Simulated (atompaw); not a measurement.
# A PAW (atompaw) potential for chlorine, from input to tests

Aim: build the potential from the settings below, then test how well it stands in for the atom: scattering, ghost states and the plane-wave cutoff that it needs.

Method: atompaw 4.2.0.5, PBE, scalar-relativistic.

## (1) Starting point

Typed settings, in words:

```json
{"element": "chlorine (Cl, Z = 17)", "type": "PAW", "frozen core": "[Ne]", "valence charge": "7", "reference configuration": "3s2 3p3 (charge +2)", "partial waves": "3s (bound): rc 1.55 bohr; 3s channel at -2.1 Ry: rc 1.55 bohr; 3p (bound): rc 1.55 bohr; 3p channel at 3 Ry: rc 1.55 bohr; 3d channel at 0.05 Ry: rc 1.25 bohr; 3d channel at 2.6 Ry: rc 1.25 bohr", "local potential": "bessel scheme, radius 1.30 bohr", "core correction": "smooth core density matched at 1.28 bohr", "augmentation charge": "besselshape compensation charge, radius 1.25 bohr; PAW radius 1.55 bohr; waves and projectors: custom rrkj gramschmidtortho"}
```

The outer shells as boxes (Hund's rule for the drawing; the calculation is spin-unpolarised):

```
[Ne] core
3s [↑↓]
3p [↑ ][↑ ][↑ ]
```

The nodes and maxima of the atom's own shells, from an earlier all-electron run, set the scale for the radii.

All-electron outer shells of the reference configuration (PBE, scalar-relativistic, ld1.x):

```tsv
shell	level (eV)	outermost node (bohr)	outermost maximum (bohr)
3s	-44.92	0.55	1.24
3p	-31.68	0.53	1.36
3d	-13.97	–	1.66
4f	-3.81	–	6.23
```

## (2) Generating the potential

The input, Cl.input:

```
Cl 17
GGA-PBE scalarrelativistic loggrid 1500 logderivrange -5 5 251
3 3 0 0 0 0
3 1 3
0 0 0
c
c
v
c
v
2
1.55 1.25 1.30 1.28
y
-2.1
n
y
3
n
y
0.05
y
2.6
n
custom rrkj gramschmidtortho besselshape
bessel
1.55
1.55
1.55
1.55
1.25
1.25
PWSCFOUT
UPFDX 0.0125d0 UPFXMIN -7.d0 UPFZMESH 17.d0
END
```

Started as:

```console
$ atompaw < Cl.input > Cl.log
```

Output in the file Cl (summary file):

```text
 Completed calculations for Cl (AE)

 Exchange-correlation type: GGA, Perdew-Burke-Ernzerhof

 Radial integration grid is logarithmic 
 r0 =   4.7245608E-04 h =   8.0317534E-03   n =      1500 rmax =   8.0000000E+01

 Scalar relativistic calculation

 AEatom converged in  21 iterations
   nz     =  17.00
   delta  =       1.142138071617E-17

 All Electron Orbital energies:         
  n  l      occupancy      energy
  1  0      2.0000000E+00 -2.0432577E+02
  2  0      2.0000000E+00 -2.0622653E+01
  3  0      2.0000000E+00 -3.3013264E+00
  2  1      6.0000000E+00 -1.6140702E+01
  3  1      3.0000000E+00 -2.3287904E+00

 Total energy
   Total                    :     -919.97652563170732

 ---
 Completed calculations for Cl (SC)

 Exchange-correlation type: GGA, Perdew-Burke-Ernzerhof

 Radial integration grid is logarithmic 
 r0 =   4.7245608E-04 h =   8.0317534E-03   n =      1500 rmax =   8.0000000E+01

 Scalar relativistic calculation

 SCatom converged in   1 iterations
   nz     =  17.00
   delta  =       1.699391081061E-18

 Valence Electron Orbital energies:         
  n  l      occupancy      energy
   3  0      2.0000000E+00 -3.3013264E+00
   3  1      3.0000000E+00 -2.3287904E+00

 Total energy
   Total                    :     -919.97652563183135
   Valence                  :      -76.33580283142889

 PAW parameters: 
       lmax =            2
         rc =    1.5498169608639323     
        irc =         1009
   rc_shape =    1.2576444026125246     
    rc_vloc =    1.3091970412564662     
    rc_core =    1.2883272264182613     
   Vloc: truncated form - Vps(r)=A.sin(qr)/r for r<rc
   Projector type: RRKJ pseudization + Gram-Schmidt ortho.
   Bessel compensation charge shape zeroed at   1.2576E+00

 Number of basis functions     6
 No.   n  nodes  l      Energy         Cp coeff         Occ
  1    3    2    0   -0.3301326E+01  0.1000000E+01  0.2000000E+01
  2  999    3    0   -0.2100000E+01  0.6781532E-02  0.0000000E+00
  3    3    1    1   -0.2328790E+01  0.1000000E+01  0.3000000E+01
  4  999    2    1    0.3000000E+01  0.2578936E+00  0.0000000E+00
  5  999    0    2    0.5000000E-01  0.1000000E+01  0.0000000E+00
  6  999    1    2    0.2600000E+01 -0.2843313E-02  0.0000000E+00

 Eigenvalues of overlap operator (in the basis of projectors):
    1        4.49544084E-03
    2        8.00674613E-02
    3        3.21835409E-01
    4        6.86105384E-01
    5        1.62808265E+00
    6        4.03897652E+00

 Orbital leakage outside PAW augmentation regions
   orb  is_core?  %out_of_sphere
   1 0    T           0.00
   2 0    T           0.01
   3 0    F          37.53
   2 1    T           0.03
   3 1    F          48.37

 Summary of PAW energies
   Total valence energy     :    -76.33586916535982
   Smooth energy            :     53.47509521163063
   One center               :   -129.81096437699046
   Smooth kinetic           :     10.56222799076564
   Vloc energy              :      6.73255073992807
   Smooth exch-corr         :     -5.61524678060121
   One-center xc            :    -48.95096229244404

  Detected negative values for pseudo core + nhat
    which may cause trouble 
  Please try reducing rc_core and or adjusting compensation charge shape
```

Wall time 0.63 s (1 thread of Intel Xeon 6975P-C, shared host).

Partial waves on a coarse radial grid (AE all-electron, PS pseudo):

```
r (bohr)    3s AE   3s PS    3p AE   3p PS
   0.060   0.2367  0.0889  -0.1109  0.0060
   0.119   0.0075  0.1754  -0.2696  0.0233
   0.179  -0.2521  0.2616  -0.3768  0.0520
   0.238  -0.4125  0.3439  -0.4118  0.0902
   0.298  -0.4652  0.4242  -0.3856  0.1378
   0.358  -0.4275  0.5005  -0.3140  0.1928
   0.417  -0.3299  0.5708  -0.2152  0.2524
   0.477  -0.1938  0.6371  -0.0989  0.3167
   0.537  -0.0404  0.6976   0.0236  0.3830
   0.596   0.1137  0.7512   0.1430  0.4481
   0.656   0.2642  0.7994   0.2589  0.5127
   0.715   0.4001  0.8405   0.3642  0.5730
   0.775   0.5227  0.8759   0.4608  0.6298
   0.835   0.6281  0.9047   0.5462  0.6811
   0.894   0.7146  0.9269   0.6189  0.7253
   0.954   0.7860  0.9434   0.6817  0.7636
   1.013   0.8404  0.9539   0.7328  0.7944
   1.073   0.8808  0.9590   0.7743  0.8190
   1.133   0.9076  0.9589   0.8059  0.8370
   1.192   0.9221  0.9540   0.8282  0.8487
   1.252   0.9265  0.9444   0.8427  0.8551
   1.312   0.9217  0.9307   0.8499  0.8566
   1.371   0.9096  0.9133   0.8507  0.8537
   1.431   0.8909  0.8920   0.8459  0.8468
   1.490   0.8676  0.8677   0.8364  0.8366
   1.550   0.8398  0.8398   0.8227  0.8227
```

## (3) Logarithmic derivatives

Taken from the files of the generation run. The phase is arctan(r·u′/u) with u = r·R, unwrapped, with energies in Ry. A pole is an energy at which the radial function vanishes at the test radius. The pseudo phase is shifted by a multiple of π to meet the all-electron one at the reference energy. Levels narrower than the energy grid can be missing from the poles. The last column is the largest difference on the grid between −1 and +1 Ry.

| channel | radius (bohr) | reference (Ry) | poles AE | poles PS | window around the reference with phases within 0.05 rad (Ry) | largest difference near zero (rad) |
| --- | --- | --- | --- | --- | --- | --- |
| s | 1.55 | -3.30 | 0.66 | 0.66 | the whole range | 0.001 |
| p | 1.55 | -2.33 | 1.94 | 1.94 | the whole range | 0.000 |
| d | 1.55 | 0.05 | 2.85 | 2.85 | the whole range | 0.000 |

Phases (rad) along the scan:

```
E (Ry)    s AE    s PS    p AE    p PS
 -5.00   0.701   0.701   1.037   1.036
 -4.52   0.414   0.414   0.949   0.948
 -4.04  -0.025  -0.025   0.820   0.819
 -3.56  -0.518  -0.518   0.615   0.614
 -3.08  -0.886  -0.886   0.285   0.285
 -2.60  -1.115  -1.115  -0.181  -0.181
 -2.12  -1.258  -1.258  -0.641  -0.641
 -1.64  -1.354  -1.354  -0.960  -0.960
 -1.16  -1.422  -1.422  -1.158  -1.158
 -0.68  -1.473  -1.474  -1.285  -1.285
 -0.20  -1.514  -1.514  -1.372  -1.373
  0.28  -1.548  -1.548  -1.436  -1.436
  0.76  -1.576  -1.577  -1.485  -1.485
  1.24  -1.602  -1.602  -1.524  -1.524
  1.72  -1.625  -1.626  -1.557  -1.557
  2.20  -1.646  -1.648  -1.586  -1.586
  2.68  -1.667  -1.669  -1.612  -1.612
  3.16  -1.688  -1.691  -1.635  -1.635
  3.64  -1.708  -1.714  -1.658  -1.658
  4.12  -1.730  -1.738  -1.681  -1.681
  4.60  -1.753  -1.765  -1.704  -1.704
```

## (4) Cutoff and ghost test in a Bessel basis

A separate test, outside the generator: the pseudo-atom's Hamiltonian at the reference potential is diagonalised in spherical Bessel functions j_l(qr) that vanish at 20 bohr, with q² up to the cutoff.

All-electron valence levels (Ry): 3s -3.3013, 3p -2.3288. The lowest levels of each channel (Ry) by cutoff; the last column sums, over occupied levels, occupation times the distance from the level at 400 Ry. A positive value at high cutoff is not a bound level.

```
cutoff (Ry)     s #1     p #1     d #1     f #1  Σ f·Δε (mRy)
          8  -3.2976  -2.1700  -0.8017  -0.2796         484.3
         10  -3.3004  -2.2370  -0.8340  -0.2798         277.6
         12  -3.3008  -2.2777  -0.8631  -0.2800         154.7
         15  -3.3009  -2.3087  -0.8898  -0.2801          61.7
         18  -3.3009  -2.3184  -0.9259  -0.2801          32.5
         25  -3.3011  -2.3272  -0.9669  -0.2801           5.7
         30  -3.3013  -2.3284  -0.9905  -0.2801           1.7
         35  -3.3013  -2.3287  -1.0071  -0.2801           0.6
         40  -3.3013  -2.3288  -1.0172  -0.2801           0.5
         45  -3.3013  -2.3288  -1.0213  -0.2801           0.4
        400  -3.3014  -2.3289  -1.0266  -0.2801           0.0
```

The sum stays within 10 mRy from 25 Ry and within 1 mRy from 35 Ry. The sum leaves out empty levels, which can need more. Ghost test: no level below the all-electron spectrum of its channel (s, p, d, f tested).

## (5) Results

```
                                                quantity             value
               cutoffs for 10 and 1 mRy, occupied levels   25 Ry and 35 Ry
                                            bound ghosts        none found
largest phase difference near zero energy, channels read         0.001 rad
         lowest eigenvalue of the overlap (Bessel basis)         0.433 (s)
        share of valence orbitals outside the PAW sphere  3s 38 %, 3p 48 %
                                                UPF file       not written
```

In words: The potential is soft on the atom at that tolerance: the looser tolerance needs 25 Ry. The slowest occupied level is 3p: taken alone it needs 30 Ry to come within 1 mRy, against 12 Ry for 3s. It is free of bound ghosts as far as tested. Near zero energy the phases of the channels with partial waves agree within 0.001 rad. The pseudo core plus compensation charge is negative at some radii, so no UPF file was written. These are tests on the free atom; a crystal test is still owed.
